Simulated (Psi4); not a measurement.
# Si2NH5F (SMILES F[SiH2]N[SiH2]) at U-wB97X/6-31G(d) (spherical functions)

What is the vertical doublet–quartet gap of Si2NH5F at U-wB97X/6-31G* (spherical functions)? 

Program for the calculation: Psi4 1.11.

2 further runs of the same task are left out: 2 set aside as unsound or not needed. Runs told in other sessions of the task aren't counted.

### Step 1. The molecule

The species is Si2NH5F (9 atoms), meant as a doublet with charge 0. As SMILES, `F[SiH2]N[SiH2]`. Geometry: relaxed at PBE0-D4/def2-TZVP. This is one conformer, not always the lowest.

Bond lengths: F1–Si2 1.600 Å, Si2–N3 1.712 Å, N3–Si4 1.736 Å, Si2–H5 1.480 Å, Si2–H6 1.477 Å, N3–H7 1.012 Å, Si4–H8 1.489 Å, Si4–H9 1.494 Å. Some angles: F1–Si2–N3 112.4°, Si2–N3–Si4 128.4°, F1–Si2–H5 106.1°, F1–Si2–H6 106.9°, N3–Si2–H5 109.2°, N3–Si2–H6 108.5°, Si2–N3–H7 115.7°, Si4–N3–H7 115.2°, N3–Si4–H8 106.6°, N3–Si4–H9 109.5°.

### Step 2. Energy and gradient at U-wB97X/6-31G(d) (spherical functions)

job.py

```python
import psi4

psi4.set_memory('2200 MB')
psi4.set_num_threads(1)
psi4.set_output_file('output.dat', False)

m = psi4.geometry("""
0 2
F     -1.778200     1.208900    -1.181800
Si    -0.288000     1.123600    -0.604900
N      0.241500    -0.491400    -0.403000
Si     0.023600    -1.533600     0.967900
H      0.576300     1.799100    -1.598800
H     -0.302800     1.779800     0.718800
H      0.600400    -0.942200    -1.234500
H     -0.246300    -0.650000     2.136200
H      1.261800    -2.340700     1.182700
symmetry c1
""")

options = {'reference': 'uks', 'puream': True, 'e_convergence': 1e-09, 'd_convergence': 1e-08, 'scf_type': 'pk', 'dft_radial_points': 99, 'dft_spherical_points': 590, 'maxiter': 100}
psi4.set_options(options)

e_tot, wfn = psi4.gradient('wb97x/6-31G*', return_wfn=True)
psi4.oeprop(wfn, 'QUADRUPOLE', 'WIBERG_LOWDIN_INDICES', 'DIPOLE')
print('gradient / Eh bohr^-1')
print(e_tot.np.round(6))
print(f'energy = {wfn.energy():.10f} Eh')
```

Command:

```bash
$ python job.py
```

output.dat, cut to the lines that bear on the results:

```text
[...]
  Running in c1 symmetry.
[...]
  Nuclear repulsion =  217.045251544568430
[...]
  Multiplicity = 2
[...]
  Nalpha       = 25
  Nbeta        = 24
[...]
    Number of basis functions: 74
[...]
   @UKS iter   1:  -736.37265528295006   -6.45083e-01   8.62381e-03 ADIIS/DIIS
[...]
   @UKS iter  13:  -736.54452015918571   -3.06954e-12   4.75412e-09 DIIS
[...]
   @S^2 Observed:                7.520592910E-01
[...]
    Orbital Energies [Eh]
    ---------------------
    Alpha Occupied:
       1A    -66.167375     2A    -66.132727     3A    -24.730107
       4A    -14.405111     5A     -5.421975     6A     -5.393777
       7A     -3.779469     8A     -3.777516     9A     -3.776226
      10A     -3.751011    11A     -3.749187    12A     -3.747716
      13A     -1.292678    14A     -0.992099    15A     -0.683587
      16A     -0.663766    17A     -0.585305    18A     -0.554335
      19A     -0.545439    20A     -0.522847    21A     -0.475425
      22A     -0.457421    23A     -0.437721    24A     -0.423859
      25A     -0.287989
    Alpha Virtual:
[...]
  @UKS Final Energy:  -736.54452015918571
   => Energetics <=
    Nuclear Repulsion Energy =            217.0452515445684298
    One-Electron Energy =               -1451.4963393244179315
    Two-Electron Energy =                 543.1339146126482547
    DFT Exchange-Correlation Energy =     -45.2273469919844544
    Empirical Dispersion Energy =           0.0000000000000000
    VV10 Nonlocal Energy =                  0.0000000000000000
    Total Energy =                       -736.5445201591857085
  UHF NO Occupations:
  HONO-2 :   23  A 1.9998629
  HONO-1 :   24  A 1.9992249
[...]
  -Total Gradient:
     Atom            X                  Y                   Z
    ------   -----------------  -----------------  -----------------
       1        0.010137005067    -0.000830482205     0.004193926712
       2       -0.003893224786    -0.005928331034    -0.002198045914
       3       -0.003459245596     0.000969676186     0.002085471584
       4        0.001931308773     0.004309636501    -0.004731395971
       5       -0.001447729483     0.000107013739     0.000020604630
       6       -0.001240803106     0.000172767279    -0.000980175529
       7       -0.001003474084     0.001171654149     0.002421148878
       8       -0.000405164525    -0.000304192005    -0.000542672530
       9       -0.000555617548     0.000012846487    -0.000461341215
[...]
 Multipole Moments:
 ------------------------------------------------------------------------------------
     Multipole            Electronic (a.u.)      Nuclear  (a.u.)        Total (a.u.)
 ------------------------------------------------------------------------------------
 L = 1.  Multiply by 2.5417464519 to convert [e a0] to [Debye]
 Dipole X            :         -4.2984178            4.8875406            0.5891229
 Dipole Y            :          1.4263746           -1.6512751           -0.2249005
 Dipole Z            :         -3.0774255            2.9265060           -0.1509195
 Magnitude           :                                                    0.6484001
 L = 2.  Multiply by 1.3450342976 to convert [e a0^2] to [Debye ang]
 Quadrupole XX       :       -128.4287520           97.4974463          -30.9313057
 Quadrupole XY       :         99.1694993          -98.8436031            0.3258962
[...]
```

The script printed:

```text
gradient / Eh bohr^-1
[[ 1.0137e-02 -8.3000e-04  4.1940e-03]
 [-3.8930e-03 -5.9280e-03 -2.1980e-03]
 [-3.4590e-03  9.7000e-04  2.0850e-03]
 [ 1.9310e-03  4.3100e-03 -4.7310e-03]
 [-1.4480e-03  1.0700e-04  2.1000e-05]
 [-1.2410e-03  1.7300e-04 -9.8000e-04]
 [-1.0030e-03  1.1720e-03  2.4210e-03]
 [-4.0500e-04 -3.0400e-04 -5.4300e-04]
 [-5.5600e-04  1.3000e-05 -4.6100e-04]]
energy = -736.5445201592 Eh
```

Wall time 54 s (1 thread of Intel Xeon Platinum 8259CL at 2.50GHz (Skylake/Cascade Lake), shared host); peak memory 1.2 GiB.

### Step 3. The quartet, same level

fh5nsi2.xyz

```xyz
9
FH5NSi2
F     -1.778200     1.208900    -1.181800
Si    -0.288000     1.123600    -0.604900
N      0.241500    -0.491400    -0.403000
Si     0.023600    -1.533600     0.967900
H      0.576300     1.799100    -1.598800
H     -0.302800     1.779800     0.718800
H      0.600400    -0.942200    -1.234500
H     -0.246300    -0.650000     2.136200
H      1.261800    -2.340700     1.182700
```

run.py

```python
import numpy as np
from ase.calculators.psi4 import Psi4
from ase.io import read

a = read('fh5nsi2.xyz')
calc = Psi4(atoms=a, method='wb97x', basis='6-31G*', memory='2200MB', num_threads=1, charge=0, multiplicity=4, label='fh5nsi2', reference='uks')
calc.psi4.set_options({'puream': True, 'e_convergence': 1e-09, 'd_convergence': 1e-08, 'scf_type': 'pk', 'dft_radial_points': 99, 'dft_spherical_points': 590, 'maxiter': 100})
a.calc = calc

forces = a.get_forces()
print(f'energy: {a.get_potential_energy():.6f} eV')
print('forces / eV A^-1')
print(np.round(forces, 5))
```

Command:

```bash
$ python run.py
```

fh5nsi2.dat, cut to the lines that bear on the results:

```text
[...]
  Running in c1 symmetry.
[...]
  Nuclear repulsion =  217.045251544568430
[...]
  Multiplicity = 4
[...]
  Nalpha       = 26
  Nbeta        = 23
[...]
    Number of basis functions: 74
[...]
   @UKS iter   1:  -735.95025373893793   -2.22681e-01   9.75329e-03 ADIIS/DIIS
[...]
   @UKS iter  22:  -736.26802501482530   -1.04592e-11   8.71634e-09 DIIS
[...]
   @S^2 Observed:                3.755115969E+00
[...]
  @UKS Final Energy:  -736.26802501482530
   => Energetics <=
    Nuclear Repulsion Energy =            217.0452515445684298
    One-Electron Energy =               -1449.5347156036671095
    Two-Electron Energy =                 541.4045479359494948
    DFT Exchange-Correlation Energy =     -45.1831088916761061
    Empirical Dispersion Energy =           0.0000000000000000
    VV10 Nonlocal Energy =                  0.0000000000000000
    Total Energy =                       -736.2680250148252981
  UHF NO Occupations:
  HONO-2 :   24  A 1.0000000
  HONO-1 :   25  A 1.0000000
[...]
 Multipole Moments:
 ------------------------------------------------------------------------------------
     Multipole            Electronic (a.u.)      Nuclear  (a.u.)        Total (a.u.)
 ------------------------------------------------------------------------------------
 L = 1.  Multiply by 2.5417464519 to convert [e a0] to [Debye]
 Dipole X            :         -4.2844177            4.8875406            0.6031229
 Dipole Y            :          2.3296952           -1.6512751            0.6784201
 Dipole Z            :         -3.5403743            2.9265060           -0.6138683
 Magnitude           :                                                    1.0958309
[...]
  -Total Gradient:
     Atom            X                  Y                   Z
    ------   -----------------  -----------------  -----------------
       1        0.007893348289     0.007029657434     0.003626784199
       2        0.013221992082    -0.082343759072     0.002231958012
       3       -0.011211297737    -0.017247470626     0.039495514831
       4        0.013106838914     0.072649240519    -0.090513657412
       5       -0.002388724740     0.002101390333    -0.002480835702
       6       -0.003780129683     0.000157690113     0.001260694183
       7       -0.017450611303     0.024085797120     0.039420108845
       8        0.002113077962    -0.000908874334     0.003603221422
       9       -0.001436346070    -0.005858693751     0.003291540286
[...]
```

On the terminal:

```text
energy: -20034.873446 eV
forces / eV A^-1
[[-0.40589 -0.36148 -0.1865 ]
 [-0.6799   4.23429 -0.11477]
 [ 0.57651  0.8869  -2.03094]
 [-0.67398 -3.73577  4.6544 ]
 [ 0.12283 -0.10806  0.12757]
 [ 0.19438 -0.00811 -0.06483]
 [ 0.89735 -1.23854 -2.02706]
 [-0.10866  0.04674 -0.18529]
 [ 0.07386  0.30127 -0.16926]]
```

It took 71 s on 1 thread of Intel Xeon Platinum 8259CL at 2.50GHz (Skylake/Cascade Lake), shared host; peak memory 1.2 GiB.

### Step 4. Results

Level: U-wB97X/6-31G* (spherical functions).

| quantity | value |
| --- | --- |
| doublet: total energy | -736.54452 Eh |
| doublet: dipole moment | 1.65 D |
| doublet: HOMO energy (highest over α and β) | -7.84 eV |
| doublet: LUMO energy (lowest over α and β) | -0.51 eV |
| doublet: ⟨S²⟩ | 0.752 |
| doublet: largest force on an atom | 0.566 eV/Å |
| quartet: total energy | -736.26803 Eh |
| quartet: dipole moment | 2.79 D |
| quartet: HOMO energy (highest over α and β) | -3.40 eV |
| quartet: ⟨S²⟩ | 3.755 |
| quartet: largest force on an atom | 6.006 eV/Å |
| vertical energy of the quartet above the doublet | 7.524 eV |

**Reading.** At this shape the quartet lies 7.52 eV (726 kJ/mol) above the doublet. The largest force (doublet) is 0.57 eV/Å: the shape isn't a stationary point for this species at this level.
